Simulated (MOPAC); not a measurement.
# PM6-ORG run of C7H8O (SMILES OCc1ccccc1)

Aim: the vertical ionisation energy of C7H8O at PM6-ORG, from 2 runs. 

The results are computed with MOPAC 23.2.5.

2 further runs of the same task are left out: 1 that didn't finish, 1 set aside as unsound or not needed.

### Step 1. The molecule

C7H8O: 16 atoms, total charge 0, spin state singlet. SMILES: `OCc1ccccc1`. Geometry: optimised at PM6-ORG. This is one conformer, not always the lowest.

Bond lengths: O1–C2 1.421 Å, C2–C3 1.510 Å, C3–C4 1.395 Å, C4–C5 1.393 Å, C5–C6 1.393 Å, C6–C7 1.393 Å, C3–C8 1.395 Å, C7–C8 1.392 Å, O1–H9 0.944 Å, C2–H10 1.110 Å, C2–H11 1.110 Å, C4–H12 1.088 Å, C5–H13 1.085 Å, C6–H14 1.085 Å, C7–H15 1.085 Å, C8–H16 1.087 Å. Some angles: O1–C2–C3 111.6°, C2–C3–C4 119.8°, C2–C3–C8 120.5°, C4–C3–C8 119.7°, C3–C4–C5 120.1°, C4–C5–C6 120.1°, C5–C6–C7 119.9°, C6–C7–C8 120.0°, C3–C8–C7 120.2°, O1–C2–H10 109.9°.

### Step 2. The harmonic vibrations at PM6-ORG

Input file run.mop:

```
pm6-org force thermo threads=1 aux(precision=6)
frequencies of C7H8O

O      2.093737 +1    -1.833430 +1     0.533638 +1
C      1.222762 +1    -1.018722 +1     1.306526 +1
C      0.299691 +1    -0.205101 +1     0.431813 +1
C      0.826157 +1     0.779662 +1    -0.404554 +1
C     -0.016770 +1     1.520345 +1    -1.229164 +1
C     -1.389045 +1     1.282206 +1    -1.219075 +1
C     -1.917149 +1     0.299767 +1    -0.384988 +1
C     -1.074135 +1    -0.444714 +1     0.435950 +1
H      1.576990 +1    -2.425794 +1     0.011489 +1
H      0.660388 +1    -1.646495 +1     2.028840 +1
H      1.907880 +1    -0.361218 +1     1.881723 +1
H      1.896991 +1     0.971184 +1    -0.420205 +1
H      0.396537 +1     2.284462 +1    -1.879796 +1
H     -2.046122 +1     1.861081 +1    -1.860179 +1
H     -2.986065 +1     0.112660 +1    -0.375584 +1
H     -1.497981 +1    -1.210170 +1     1.081170 +1
```

On the command line:

```
$ mopac run.mop
```

run.out:

```text
MOPAC v23.2.5
PM6-ORG CALCULATION RESULTS
[...]
           Empirical Formula: C7 H8 O  =    16 atoms
      MOLECULAR POINT GROUP   :   C1
[...]
 DIPOLE           X         Y         Z       TOTAL
 POINT-CHG.     1.552     0.734     0.776     1.884
 HYBRID        -0.224     0.218     0.298     0.432
 SUM            1.328     0.953     1.073     1.955
          GRADIENT NORM =   0.03654
[...]
          ZERO POINT ENERGY      79.448 KCAL/MOL
[...]
 FREQUENCY            29.14         O  1 -- C  2         +30.4% (999.0%)      0.0%
[...]
 FREQUENCY           137.47         C  4 -- C  5         +10.6% (196.8%)      0.0%
[...]
 FREQUENCY          2931.87         C  6 -- H 14         +56.5% ( 76.2%)    100.0%
[...]
 FREQUENCY          2937.67         C  5 -- H 13         +41.3% ( 65.2%)    100.0%
[...]
 FREQUENCY          2945.76         C  6 -- H 14         +33.5% ( 58.6%)    100.0%
[...]
 FREQUENCY          3164.81         O  1 -- H  9         +99.5% ( 99.9%)     99.7%
[...]
   TEMP. (K)   PARTITION FUNCTION   H.O.F.    ENTHALPY  HEAT CAPACITY ENTROPY
                                   KCAL/MOL   CAL/MOLE    CAL/K/MOL  CAL/K/MOL
 298.00  VIB.     0.6322D+02                  2810.4614    21.3001    17.6714
         ROT.     0.2994D+06                   888.2803     2.9808    28.0387
         INT.     0.1893D+08                  3698.7417    24.2809    45.7101
         TRA.     0.1087D+28                  1480.4672     4.9680    39.9490
         TOT.                      -24.493    5179.2089    29.2489    85.6591
 200.00  VIB.     0.1421D+02                  1155.0555    12.6752    11.0495
         ROT.     0.1646D+06                   596.1613     2.9808    26.8500
[...]
           FORCE CONSTANT IN CARTESIAN COORDINATES (Millidynes/A)
    ATOM   CHEMICAL       X               Y               Z
   NUMBER   SYMBOL  FORCE CONSTANT  FORCE CONSTANT  FORCE CONSTANT
      1       O        6.332056        1.860718        4.556279
      2       C        7.186900        7.759910        7.760000
      3       C        4.977793        9.809368        9.920060
      4       C        4.593527       10.411573        9.361878
      5       C        4.680046       10.126460        9.413427
      6       C        4.647466        9.873582        9.735730
      7       C        4.570080       10.236187        9.422250
      8       C        4.713817       10.248260        9.404246
      9       H        1.557496        1.258904        3.711777
     10       H        1.307908        1.886534        2.589870
[...]
 * JOB ENDED NORMALLY *
[...]
```

Wall time 0.42 s (1 thread of Arm Neoverse V1, shared host).

### Step 3. The doublet cation: the energy at PM6-ORG

Input file mol.mop:

```
PM6-ORG DISP DOUBLET 1SCF CHARGE=1 UHF AUX(PRECISION=9) THREADS=1
C7H8O, PM6-ORG

O 2.093737 1 -1.833430 1 0.533638 1
C 1.222762 1 -1.018722 1 1.306526 1
C 0.299691 1 -0.205101 1 0.431813 1
C 0.826157 1 0.779662 1 -0.404554 1
C -0.016770 1 1.520345 1 -1.229164 1
C -1.389045 1 1.282206 1 -1.219075 1
C -1.917149 1 0.299767 1 -0.384988 1
C -1.074135 1 -0.444714 1 0.435950 1
H 1.576990 1 -2.425794 1 0.011489 1
H 0.660388 1 -1.646495 1 2.028840 1
H 1.907880 1 -0.361218 1 1.881723 1
H 1.896991 1 0.971184 1 -0.420205 1
H 0.396537 1 2.284462 1 -1.879796 1
H -2.046122 1 1.861081 1 -1.860179 1
H -2.986065 1 0.112660 1 -0.375584 1
H -1.497981 1 -1.210170 1 1.081170 1
```

On the command line:

```
$ mopac mol.mop
```

mol.out, cut to the lines that bear on the results:

```text
MOPAC v23.2.5
PM6-ORG CALCULATION RESULTS
[...]
           Empirical Formula: C7 H8 O  =    16 atoms
      MOLECULAR POINT GROUP   :   C1
[...]
     SCF FIELD WAS ACHIEVED
[...]
                              SUM =        190.71932 KCAL/MOL = FINAL HEAT OF FORMATION
          TOTAL ENERGY            =      -1242.37084 EV
          ELECTRONIC ENERGY       =      -5607.38275 EV
          CORE-CORE REPULSION     =       4365.01191 EV
          COSMO AREA              =        147.93 SQUARE ANGSTROMS
          COSMO VOLUME            =        141.03 CUBIC ANGSTROMS
          IONIZATION POTENTIAL    =         15.630022 EV
          ALPHA SOMO LUMO (EV)    =        -15.662 -6.288
          BETA  SOMO LUMO (EV)    =        -15.630 -8.850
          NO. OF ALPHA ELECTRONS  =         21
          NO. OF BETA  ELECTRONS  =         20
          MOLECULAR WEIGHT        =        108.1396         POINT GROUP:  C1
[...]
                             CARTESIAN COORDINATES
   1    O        2.093737000    -1.833430000     0.533638000
[...]
              NET ATOMIC CHARGES AND DIPOLE CONTRIBUTIONS
  ATOM NO.   TYPE          CHARGE      No. of ELECS.   s-Pop       p-Pop
    1          O          -0.495256        6.4953     1.90014     4.59511
    2          C           0.182654        3.8173     1.00802     2.80933
    3          C           0.084041        3.9160     1.09533     2.82063
    4          C           0.131822        3.8682     1.06878     2.79940
    5          C          -0.116967        4.1170     1.04350     3.07347
    6          C           0.129771        3.8702     1.06672     2.80351
    7          C           0.105481        3.8945     1.06459     2.82993
    8          C          -0.116297        4.1163     1.04481     3.07149
    9          H           0.311214        0.6888     0.68879
   10          H           0.074178        0.9258     0.92582
   11          H           0.101341        0.8987     0.89866
   12          H           0.122069        0.8779     0.87793
[...]
 DIPOLE           X         Y         Z       TOTAL
 POINT-CHG.    -3.691     2.331    -0.893     4.456
 HYBRID        -0.279    -0.137    -0.398     0.505
 SUM           -3.970     2.195    -1.291     4.716
[...]
                    (S**2)  =    0.826867
[...]
 * JOB ENDED NORMALLY *
[...]
```

It took 0.1 s on 1 thread of Arm Neoverse V1, shared host.

### Step 4. Outcome

Level: PM6-ORG.

```
                                          quantity           value
                 run 2, PM6-ORG: heat of formation  -24.5 kcal/mol
        run 2, PM6-ORG: lowest harmonic wavenumber         29 cm⁻¹
       run 2, PM6-ORG: highest harmonic wavenumber       3165 cm⁻¹
                 run 2, PM6-ORG: zero-point energy    332.4 kJ/mol
                      doublet cation: total energy    -45.65629 Eh
        doublet cation: HOMO energy (over α and β)       -15.63 eV
        doublet cation: LUMO energy (over α and β)        -8.85 eV
                 doublet cation: dispersion energy  -121.14 kJ/mol
                 doublet cation: heat of formation  190.7 kcal/mol
                              doublet cation: ⟨S²⟩           0.827
vertical ionisation energy (to the doublet cation)        9.333 eV
```

**Reading.** Removing an electron at fixed nuclei costs 9.33 eV (215 kcal/mol). 
